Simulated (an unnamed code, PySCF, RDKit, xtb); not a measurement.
# Isomers of C4H8O2Se, a sample narrowed down

Which of a sample of isomers of C4H8O2Se is the most stable in the gas at 298.15 K, and what are its properties? The sample is small against all isomers, and the most stable one of this formula need not be in it.

The funnel: GFN2-xTB relaxations, single points with a density functional, relaxations at r2SCAN-D4/def2-SVP, harmonic vibrations (at GFN2-xTB), and a last energy at a higher level. All values are calculated.

**1. Drawing up candidates**

Isomers were taken from a list of plausible structures; this is a sample, not all of them. That gives 11 candidates.

| label | SMILES | spin |
| --- | --- | --- |
| c093 | C[C@H]([SeH])CC(=O)O | singlet |
| c209 | C[C@H](C[SeH])C(=O)O | singlet |
| c253 | C[Se]CCC(=O)O | singlet |
| c298 | CC[Se]COC=O | singlet |
| c410 | C=CC[Se](C)(=O)=O | singlet |
| c528 | CCOC(=O)C[SeH] | singlet |
| c637 | COC[C@H]([SeH])C=O | singlet |
| c694 | COC(=O)[C@H](C)[SeH] | singlet |
| c711 | C[Se]C1OCCO1 | singlet |
| c853 | C[C@@H]1OCOC[Se]1 | singlet |
| c979 | CC(=O)C[Se@](C)=O | singlet |

Candidates are built by distance geometry, with a force field where one applies, in up to four conformers (letters a to d).

**2. First filter: tight binding**

All 36 starts are relaxed the same way. One of them, c253a (taken from a list of plausible isomers, embedded by distance geometry and UFF), in full:

Contents of start.xyz:

```xyz
15
c253a
C      1.955363    -1.979055     2.165786
C     -0.145904    -0.921047     0.657236
C     -1.531831    -0.268688     0.469671
C     -1.549031     1.132047     1.006544
O     -2.090294     1.378687     2.122838
O     -0.994757     2.179481     0.324327
Se     0.211127    -1.219593     2.553859
H      2.565029    -1.220643     1.701326
H      2.448202    -2.294709     3.103072
H      1.838260    -2.910253     1.480993
H      0.636689    -0.269424     0.203181
H     -0.122394    -1.870679     0.106680
H     -2.267603    -0.866510     0.964396
H     -1.736012    -0.209063    -0.673741
H     -0.972691     3.118869     0.652252
```

On the command line:

```bash
$ xtb start.xyz --gfn 2 --opt
```

Log (excerpt; [...] marks lines left out):

```text
* xtb version 6.7.1
[...]
          :  # basis functions                  42          :
[...]
          :  # electrons                        42          :
[...]
          :  Hamiltonian                  GFN2-xTB          :
[...]
          :  net charge                          0          :
          :  unpaired electrons                  0          :
[...]
   *** convergence criteria satisfied after 12 iterations ***
[...]
   *** GEOMETRY OPTIMIZATION CONVERGED AFTER 63 ITERATIONS ***
[...]
   *** convergence criteria satisfied after 3 iterations ***
[...]
         ::                     SUMMARY                     ::
         :::::::::::::::::::::::::::::::::::::::::::::::::::::
         :: total energy             -23.950966846614 Eh    ::
         :: gradient norm              0.000959051022 Eh/a0 ::
         :: HOMO-LUMO gap              2.735974673065 eV    ::
         ::.................................................::
         :: SCC energy               -24.175197685640 Eh    ::
         :: -> isotropic ES            0.047858978647 Eh    ::
         :: -> anisotropic ES          0.003604387185 Eh    ::
         :: -> anisotropic XC          0.005452867443 Eh    ::
         :: -> dispersion             -0.010002330781 Eh    ::
         :: repulsion energy           0.224230839026 Eh    ::
         :: add. restraining           0.000000000000 Eh    ::
         :: total charge              -0.000000000000 e     ::
         :::::::::::::::::::::::::::::::::::::::::::::::::::::
[...]
        21        2.0000           -0.3464290              -9.4268 (HOMO)
        22                         -0.2458838              -6.6908 (LUMO)
[...]
          | TOTAL ENERGY              -23.950966846614 Eh   |
          | GRADIENT NORM               0.000959051022 Eh/α |
          | HOMO-LUMO GAP               2.735974673065 eV   |
           -------------------------------------------------
[...]
```

**3. What the search left**

36 of the 36 relaxations converged. 36 distinct structures remain, the lowest 22 here:

| label | start | SMILES after | spin | energy (kcal/mol) |
| --- | --- | --- | --- | --- |
| c093c | drawn | C[C@H]([SeH])CC(=O)O | singlet | 0.0 |
| c209b | drawn | C[C@H](C[SeH])C(=O)O | singlet | 1.0 |
| c209a | drawn | C[C@H](C[SeH])C(=O)O | singlet | 1.4 |
| c093a | drawn | C[C@H]([SeH])CC(=O)O | singlet | 1.4 |
| c093d | drawn | C[C@H]([SeH])CC(=O)O | singlet | 1.5 |
| c209d | drawn | C[C@H](C[SeH])C(=O)O | singlet | 1.6 |
| c209c | drawn | C[C@H](C[SeH])C(=O)O | singlet | 1.9 |
| c093b | drawn | C[C@H]([SeH])CC(=O)O | singlet | 2.5 |
| c528b | drawn | CCOC(=O)C[SeH] | singlet | 2.6 |
| c528c | drawn | CCOC(=O)C[SeH] | singlet | 2.7 |
| c528a | drawn | CCOC(=O)C[SeH] | singlet | 3.1 |
| c253a | drawn | C[Se]CCC(=O)O | singlet | 4.2 |
| c694b | drawn | COC(=O)[C@H](C)[SeH] | singlet | 4.7 |
| c253b | drawn | C[Se]CCC(=O)O | singlet | 4.7 |
| c694a | drawn | COC(=O)[C@H](C)[SeH] | singlet | 4.9 |
| c253c | drawn | C[Se]CCC(=O)O | singlet | 5.5 |
| c711b | drawn | C[Se]C1OCCO1 | singlet | 5.8 |
| c853a | drawn | C[C@@H]1OCOC[Se]1 | singlet | 7.3 |
| c853b | drawn | C[C@@H]1OCOC[Se]1 | singlet | 8.4 |
| c853c | drawn | C[C@@H]1OCOC[Se]1 | singlet | 8.6 |
| c711a | drawn | C[Se]C1OCCO1 | singlet | 8.9 |
| c298d | drawn | CC[Se]COC=O | singlet | 12.4 |

**4. Second filter: single points**

A choice of the minima (the low ones first, few conformers of a pattern, up to a cap) and the lowest that fell apart get a single point at r2SCAN-D4/def2-SVP on the tight-binding geometry, and one at HF/STO-3G for comparison. The lowest singlets are also tried as triplets at the same geometry (label ending in t). Within 30 kcal/mol but not screened, among others: c093d, c209d, c209c, c093b, c528a, c253c, c853c, c298b, c298c. The first, c093c:

Contents of input.yaml:

```yaml
basis:
  gaussian:
    orbitals: def2-SVP
crystal:
  periodic: [false, false, false]
  atoms:
    - {symbol: C, position_ang: [2.972833, 0.363380, 0.109207]}
    - {symbol: C, position_ang: [1.980008, -0.398010, -0.750476]}
    - {symbol: C, position_ang: [1.073042, -1.309247, 0.074149]}
    - {symbol: C, position_ang: [0.231463, -0.522001, 1.047686]}
    - {symbol: O, position_ang: [0.257483, -0.613755, 2.242782]}
    - {symbol: O, position_ang: [-0.579992, 0.324377, 0.402379]}
    - {symbol: Se, position_ang: [0.856032, 0.864527, -1.828742]}
    - {symbol: H, position_ang: [3.605059, 0.998427, -0.508694]}
    - {symbol: H, position_ang: [3.607083, -0.333329, 0.654918]}
    - {symbol: H, position_ang: [2.454947, 0.991893, 0.831034]}
    - {symbol: H, position_ang: [2.504585, -1.005539, -1.494238]}
    - {symbol: H, position_ang: [1.884955, 1.058335, -2.838342]}
    - {symbol: H, position_ang: [1.674183, -2.028155, 0.633432]}
    - {symbol: H, position_ang: [0.393950, -1.845738, -0.593593]}
    - {symbol: H, position_ang: [-1.110026, 0.858869, 1.013551]}
hamiltonian:
  xc: {name: r2SCAN}
  dispersion: d4
scf:
  lower_state_search: "off"
```

On the command line:

```bash
$ dft run input.yaml --threads 4 --pin off --max-ram 7830MiB --events-out events.jsonl --progress --plain --runs-dir runs
```

Log (excerpt; [...] marks lines left out):

```text
Warning: RAYON_NUM_THREADS=4 ignored (pool sized by the plan → 4); use --threads N
Functional definition: r2SCAN
  name "r2SCAN"
[...]
1728 factors; their error is unknown
[...]
mean field -73703.68063752 eV, -2708.5603052798 hartree, gradient 6.4e-6 eV, S^2 0.000000; 0 other end points of the search recorded, 0 dependent functions left out
reference -73703.68064773 eV, -2708.5603056548 hartree; 41, 41 occupied and 115, 115 virtual orbitals, 1728 factors
Total energy: -73703.78370228 eV, -2708.5640928397 hartree
Checks for a lower state left out: stability, starts, cluster_reference, orbital_swaps, neighbouring_geometries, increment
```

It took 2.4 s on 4 threads of Intel Xeon Platinum 8175M at 2.50GHz (Skylake/Cascade Lake), shared host; peak memory 0.24 GiB.

Relative energies in kcal/mol, each column from its lowest structure that stays in one piece:

| label | SMILES | spin | GFN2-xTB | HF/STO-3G | r2SCAN-D4/def2-SVP |
| --- | --- | --- | --- | --- | --- |
| c209a | C[C@H](C[SeH])C(=O)O | singlet | 1.4 | 21.7 | 0.0 |
| c093c | C[C@H]([SeH])CC(=O)O | singlet | 0.0 | 26.2 | 1.5 |
| c093a | C[C@H]([SeH])CC(=O)O | singlet | 1.4 | 23.0 | 1.7 |
| c209b | C[C@H](C[SeH])C(=O)O | singlet | 1.0 | 22.3 | 1.8 |
| c253a | C[Se]CCC(=O)O | singlet | 4.2 | 21.3 | 3.1 |
| c253b | C[Se]CCC(=O)O | singlet | 4.7 | 19.8 | 5.5 |
| c694b | COC(=O)[C@H](C)[SeH] | singlet | 4.7 | 20.6 | 7.6 |
| c694a | COC(=O)[C@H](C)[SeH] | singlet | 4.9 | 22.6 | 8.2 |
| c528b | CCOC(=O)C[SeH] | singlet | 2.6 | 19.2 | 8.9 |
| c528c | CCOC(=O)C[SeH] | singlet | 2.7 | 19.5 | 9.3 |
| c298d | CC[Se]COC=O | singlet | 12.4 | 26.9 | 19.7 |
| c298a | CC[Se]COC=O | singlet | 13.1 | 26.9 | 20.1 |
| c853a | C[C@@H]1OCOC[Se]1 | singlet | 7.3 | 3.6 | 27.6 |
| c853b | C[C@@H]1OCOC[Se]1 | singlet | 8.4 | 6.0 | 31.7 |
| c711b | C[Se]C1OCCO1 | singlet | 5.8 | 0.0 | 32.1 |
| c711a | C[Se]C1OCCO1 | singlet | 8.9 | 0.9 | 35.1 |
| c093ct | C[C@H]([SeH])CC(=O)O | triplet | – | – | 109.1 |
| c209at | C[C@H](C[SeH])C(=O)O | triplet | – | – | 110.4 |

Measured from c209a, GFN2-xTB misplaces c711b by 28 kcal/mol against r2SCAN-D4/def2-SVP, so minima dropped on its energies alone could hide the lowest isomer.

**5. Refinement at r2SCAN-D4/def2-SVP**

6 candidates are relaxed at r2SCAN-D4/def2-SVP (chosen among the lowest in one piece, one conformer a pattern). The first, c209a:

Contents of input.yaml:

```yaml
crystal:
  periodic: [false, false, false]
  atoms:
    - {symbol: C, position_ang: [-0.774342, -1.821827, -1.293216]}
    - {symbol: C, position_ang: [-0.803971, -0.774185, -0.174533]}
    - {symbol: C, position_ang: [-1.098622, -1.430756, 1.164659]}
    - {symbol: C, position_ang: [-1.790795, 0.308834, -0.562879]}
    - {symbol: O, position_ang: [-1.745208, 0.926449, -1.591146]}
    - {symbol: O, position_ang: [-2.742940, 0.525052, 0.355006]}
    - {symbol: Se, position_ang: [-0.833041, -0.250744, 2.721533]}
    - {symbol: H, position_ang: [-1.706927, -2.381576, -1.313492]}
    - {symbol: H, position_ang: [-0.642683, -1.328486, -2.252572]}
    - {symbol: H, position_ang: [0.046245, -2.516930, -1.138311]}
    - {symbol: H, position_ang: [0.177229, -0.284831, -0.135021]}
    - {symbol: H, position_ang: [-2.117317, -1.813865, 1.213555]}
    - {symbol: H, position_ang: [-0.400484, -2.254455, 1.329065]}
    - {symbol: H, position_ang: [-2.077367, 0.460722, 2.608743]}
    - {symbol: H, position_ang: [-3.339838, 1.230158, 0.057156]}
basis:
  gaussian:
    orbitals: def2-SVP
hamiltonian:
  xc: {name: r2SCAN}
  dispersion: d4
scf:
  lower_state_search: "off"
relax:
  f_tol: 0.006
```

On the command line:

```bash
$ dft run input.yaml --threads 4 --pin off --max-ram 7830MiB --events-out events.jsonl --progress --plain --runs-dir runs
```

Log (excerpt; [...] marks lines left out):

```text
Warning: RAYON_NUM_THREADS=4 ignored (pool sized by the plan → 4); use --threads N
[...]
[... 2 set-up lines as earlier in the session ...]
[...]
1728 factors; their error is unknown
[...]
mean field -73703.74886643 eV, -2708.5628126461 hartree, gradient 2.4e-6 eV, S^2 0.000000; 0 other end points of the search recorded, 0 dependent functions left out
[...]
reference -73703.74887669 eV, -2708.5628130231 hartree; 41, 41 occupied and 115, 115 virtual orbitals, 1728 factors
[...]
Atom 11 at    -2.004278    -1.844835     1.274678 Å, force    -0.000621     0.000433    -0.000392 eV/Å
Atom 12 at    -0.266244    -2.203686     1.376796 Å, force     0.000566     0.000900    -0.000045 eV/Å
Atom 13 at    -2.042309     0.506452     2.527163 Å, force    -0.002763     0.001413    -0.000827 eV/Å
Atom 14 at    -3.480278     0.939159    -0.260901 Å, force     0.001349    -0.001299     0.000858 eV/Å
Dipole moment:    -0.281551    -0.361234    -0.112628 e Å
Checks for a lower state left out: stability, starts, cluster_reference, orbital_swaps, neighbouring_geometries, increment
```

Run time: 48 s. Hardware: 4 threads of Intel Xeon Platinum 8175M at 2.50GHz (Skylake/Cascade Lake), shared host; peak memory 0.25 GiB.

Energy change by step (eV): 0.0000, -0.0507, -0.0735, -0.0782, -0.0828, -0.0860, -0.0878, -0.0923, -0.0952, -0.0894, -0.0958, -0.1002, -0.0981, -0.1018, -0.1023, -0.1025, -0.1026, -0.1026, -0.1026.

After the run. Bond lengths: C1–C2 1.538 Å, C2–C3 1.526 Å, C2–C4 1.516 Å, C4–O5 1.206 Å, C4–O6 1.355 Å, C3–Se7 1.968 Å, C1–H8 1.102 Å, C1–H9 1.100 Å, C1–H10 1.101 Å, C2–H11 1.102 Å, C3–H12 1.100 Å, C3–H13 1.101 Å, Se7–H14 1.470 Å, O6–H15 0.974 Å. Some angles: C1–C2–C3 110.8°, C1–C2–C4 108.1°, C3–C2–C4 113.7°, C2–C3–Se7 114.9°, C2–C4–O5 125.2°, C2–C4–O6 112.2°, O5–C4–O6 122.4°, C1–C2–H11 109.0°, C3–C2–H11 109.8°, C4–C2–H11 105.2°.

**6. The relaxed candidates**

| label | spin | r2SCAN-D4/def2-SVP (kcal/mol) | r2SCAN-D4/def2-SVP, relaxed (kcal/mol) | time |
| --- | --- | --- | --- | --- |
| c209a | singlet | 0.0 | 0.0 | 48 s |
| c093c | singlet | 1.5 | 0.5 | 70 s |
| c253a | singlet | 3.1 | 1.9 | 99 s |
| c528b | singlet | 8.9 | 7.7 | 52 s |
| c694b | singlet | 7.6 | 8.6 | 35 s |
| c298d | singlet | 19.7 | 16.7 | 49 s |

c209a: Bond lengths: C1–C2 1.538 Å, C2–C3 1.526 Å, C2–C4 1.516 Å, C4–O5 1.206 Å, C4–O6 1.355 Å, C3–Se7 1.968 Å, C1–H8 1.102 Å, C1–H9 1.100 Å, C1–H10 1.101 Å, C2–H11 1.102 Å, C3–H12 1.100 Å, C3–H13 1.101 Å, Se7–H14 1.470 Å, O6–H15 0.974 Å. Some angles: C1–C2–C3 110.8°, C1–C2–C4 108.1°, C3–C2–C4 113.7°, C2–C3–Se7 114.9°, C2–C4–O5 125.2°, C2–C4–O6 112.2°, O5–C4–O6 122.4°, C1–C2–H11 109.0°, C3–C2–H11 109.8°, C4–C2–H11 105.2°.

c093c: Bond lengths: C1–C2 1.520 Å, C2–C3 1.538 Å, C3–C4 1.510 Å, C4–O5 1.208 Å, C4–O6 1.349 Å, C2–Se7 1.996 Å, C1–H8 1.100 Å, C1–H9 1.104 Å, C1–H10 1.099 Å, C2–H11 1.101 Å, Se7–H12 1.472 Å, C3–H13 1.102 Å, C3–H14 1.100 Å, O6–H15 0.974 Å. Some angles: C1–C2–C3 113.7°, C1–C2–Se7 112.0°, C3–C2–Se7 108.2°, C2–C3–C4 112.5°, C3–C4–O5 125.4°, C3–C4–O6 111.7°, O5–C4–O6 122.9°, C1–C2–H11 110.2°, C3–C2–H11 107.0°, Se7–C2–H11 105.3°.

c253a: Bond lengths: C2–C3 1.518 Å, C3–C4 1.510 Å, C4–O5 1.207 Å, C4–O6 1.348 Å, C1–Se7 1.951 Å, C2–Se7 1.963 Å, C1–H8 1.100 Å, C1–H9 1.099 Å, C1–H10 1.100 Å, C2–H11 1.100 Å, C2–H12 1.101 Å, C3–H13 1.102 Å, C3–H14 1.108 Å, O6–H15 0.974 Å. Some angles: C2–C3–C4 112.0°, C3–C2–Se7 113.4°, C3–C4–O5 125.3°, C3–C4–O6 111.7°, O5–C4–O6 123.0°, C1–Se7–C2 96.8°, C2–C3–H13 112.8°, C2–C3–H14 110.3°, C4–C3–H13 109.3°, C4–C3–H14 106.4°.

c528b: Bond lengths: C1–C2 1.514 Å, C3–C4 1.506 Å, C2–O5 1.442 Å, C3–O5 1.348 Å, C3–O6 1.207 Å, C4–Se7 1.971 Å, C1–H8 1.100 Å, C1–H9 1.101 Å, C1–H10 1.101 Å, C2–H11 1.101 Å, C2–H12 1.100 Å, C4–H13 1.099 Å, C4–H14 1.097 Å, Se7–H15 1.471 Å. Some angles: C1–C2–O5 111.0°, C3–C4–Se7 111.0°, C4–C3–O5 110.5°, C4–C3–O6 125.2°, O5–C3–O6 124.4°, C2–O5–C3 116.2°, C1–C2–H11 111.3°, C1–C2–H12 111.8°, O5–C2–H11 108.7°, O5–C2–H12 104.5°.

**7. Harmonic analysis of the finalists**

The lowest few in one piece go on as finalists (c298d drops out). In this search the thermal terms come from GFN2-xTB at its own nearest minimum. The first, c209a:

Contents of start.xyz:

```xyz
15
c209a
C     -0.901906    -1.810534    -1.278070
C     -0.763680    -0.765136    -0.158421
C     -1.000596    -1.400574     1.208406
C     -1.702577     0.384462    -0.467193
O     -1.422486     1.353116    -1.127869
O     -2.946708     0.177648     0.028195
Se    -0.763247    -0.187052     2.739454
H     -1.916848    -2.238878    -1.290724
H     -0.703529    -1.356689    -2.260692
H     -0.183172    -2.630608    -1.125997
H      0.247796    -0.329284    -0.196277
H     -2.004278    -1.844835     1.274678
H     -0.266244    -2.203686     1.376796
H     -2.042309     0.506452     2.527163
H     -3.480278     0.939159    -0.260901
```

On the command line:

```bash
$ xtb start.xyz --gfn 2 --ohess tight
```

Log (excerpt; [...] marks lines left out):

```text
[...]
         ::                     SUMMARY                     ::
         :::::::::::::::::::::::::::::::::::::::::::::::::::::
         :: total energy             -23.955517468640 Eh    ::
         :: gradient norm              0.000222161336 Eh/a0 ::
         :: HOMO-LUMO gap              3.408375421566 eV    ::
         ::.................................................::
         :: SCC energy               -24.177171959595 Eh    ::
         :: -> isotropic ES            0.050296076470 Eh    ::
         :: -> anisotropic ES          0.001650690692 Eh    ::
         :: -> anisotropic XC          0.004510963493 Eh    ::
         :: -> dispersion             -0.010638578808 Eh    ::
         :: repulsion energy           0.221654490955 Eh    ::
         :: add. restraining           0.000000000000 Eh    ::
         :: total charge               0.000000000000 e     ::
         :::::::::::::::::::::::::::::::::::::::::::::::::::::
[...]
          | TOTAL ENERGY              -23.955517468645 Eh   |
          | TOTAL ENTHALPY            -23.833000281866 Eh   |
          | TOTAL FREE ENERGY         -23.877617934732 Eh   |
          | GRADIENT NORM               0.000221944974 Eh/α |
[...]
```

**8. Zero-point energy and free-energy terms**

As xtb prints them, at 298.15 K, with its own treatment of low modes:

| label | SMILES | spin | lowest mode (cm⁻¹) | zero-point (kcal/mol) | G − E (kcal/mol) |
| --- | --- | --- | --- | --- | --- |
| c209a | C[C@H](C[SeH])C(=O)O | singlet | 25 | 70.7 | 48.9 |
| c093c | C[C@H]([SeH])CC(=O)O | singlet | 37 | 70.7 | 49.2 |
| c253a | C[Se]CCC(=O)O | singlet | 35 | 71.6 | 49.7 |
| c528b | CCOC(=O)C[SeH] | singlet | 25 | 70.3 | 48.1 |
| c694b | COC(=O)[C@H](C)[SeH] | singlet | 33 | 69.8 | 47.3 |

**9. The final energy**

Each finalist gets a single point at CCSD(T)/def2-SVP + MP2/def2-TZVPP - MP2/def2-SVP.

c209a, CCSD(T)/def2-SVP:

Contents of input.yaml:

```yaml
crystal:
  periodic: [false, false, false]
  atoms:
    - {symbol: C, position_ang: [-0.901906, -1.810534, -1.278070]}
    - {symbol: C, position_ang: [-0.763680, -0.765136, -0.158421]}
    - {symbol: C, position_ang: [-1.000596, -1.400574, 1.208406]}
    - {symbol: C, position_ang: [-1.702577, 0.384462, -0.467193]}
    - {symbol: O, position_ang: [-1.422486, 1.353116, -1.127869]}
    - {symbol: O, position_ang: [-2.946708, 0.177648, 0.028195]}
    - {symbol: Se, position_ang: [-0.763247, -0.187052, 2.739454]}
    - {symbol: H, position_ang: [-1.916848, -2.238878, -1.290724]}
    - {symbol: H, position_ang: [-0.703529, -1.356689, -2.260692]}
    - {symbol: H, position_ang: [-0.183172, -2.630608, -1.125997]}
    - {symbol: H, position_ang: [0.247796, -0.329284, -0.196277]}
    - {symbol: H, position_ang: [-2.004278, -1.844835, 1.274678]}
    - {symbol: H, position_ang: [-0.266244, -2.203686, 1.376796]}
    - {symbol: H, position_ang: [-2.042309, 0.506452, 2.527163]}
    - {symbol: H, position_ang: [-3.480278, 0.939159, -0.260901]}
basis:
  gaussian: {orbitals: def2-SVP}
correlation: {method: ccsd_t, frozen_orbitals: {H: 0, O: 1, Se: 9, C: 1}}
```

On the command line:

```bash
$ dft run input.yaml --threads 4 --pin off --max-ram 7830MiB --events-out events.jsonl --progress --plain --runs-dir runs
```

Log (excerpt; [...] marks lines left out):

```text
Warning: RAYON_NUM_THREADS=4 ignored (pool sized by the plan → 4); use --threads N
Functional definition: HF
  name "HF"
[...]
1566 factors; integrals over basis functions are off by at most 1.4e-3 eV
[...]
mean field -73611.94754297 eV, -2705.1891762339 hartree, gradient 8.9e-6 eV, S^2 0.000000; 0 other end points of the search recorded, 0 dependent functions left out
15 core orbitals not correlated: weight in the atoms' cores, before any rotation towards them, 1.000 or more for the frozen orbitals, at most 0.000 for the correlated occupied ones
reference -73611.94754297 eV, -2705.1891762339 hartree; 26, 26 occupied and 115, 115 virtual orbitals, 1566 factors
second order -31.60183395 eV of doubles, -0.00000000 eV of singles
cycle   1  -31.91894973 eV  change   -3.2e-1 eV  update   1.3e-1
[...]
cycle   9  -32.93813700 eV  change   -2.7e-5 eV  update   2.6e-5
perturbative correction -1.02739297 eV, -0.0377559954 hartree
Total energy: -73645.91307294 eV, -2706.4373864379 hartree
```

It took 50 s on 4 threads of Intel Xeon Platinum 8175M at 2.50GHz (Skylake/Cascade Lake), shared host; peak memory 1.7 GiB.

**10. c209a at MP2/def2-TZVPP**

input.yaml, as its differences from that of step 9:

```diff
@@ -19,3 +19,6 @@
 basis:
-  gaussian: {orbitals: def2-SVP}
-correlation: {method: ccsd_t, frozen_orbitals: {H: 0, O: 1, Se: 9, C: 1}}
+  gaussian:
+    orbitals: def2-TZVPP
+correlation:
+  method: mp2
+  frozen_orbitals: {H: 0, O: 1, Se: 9, C: 1}
```

On the command line:

```bash
$ dft run input.yaml --threads 4 --pin off --max-ram 7830MiB --events-out events.jsonl --progress --plain --runs-dir runs
```

Log (excerpt; [...] marks lines left out):

```text
Warning: RAYON_NUM_THREADS=4 ignored (pool sized by the plan → 4); use --threads N
[... 2 set-up lines as earlier in the session ...]
[...]
2118 factors; integrals over basis functions are off by at most 1.2e-3 eV
[...]
mean field -73629.70392941 eV, -2705.8417113999 hartree, gradient 2.6e-6 eV, S^2 0.000000; 0 other end points of the search recorded, 0 dependent functions left out
15 core orbitals not correlated: weight in the atoms' cores, before any rotation towards them, 1.000 or more for the frozen orbitals, at most 0.000 for the correlated occupied ones
reference -73629.70392941 eV, -2705.8417113999 hartree; 26, 26 occupied and 305, 305 virtual orbitals, 2118 factors
second order -38.66260756 eV of doubles, -0.00000000 eV of singles
Total energy: -73668.36653697 eV, -2707.2625360213 hartree
```

Wall time 18 s (4 threads of Intel Xeon Platinum 8175M at 2.50GHz (Skylake/Cascade Lake), shared host); peak memory 1.4 GiB.

(Part 1 of 2 ends here.)
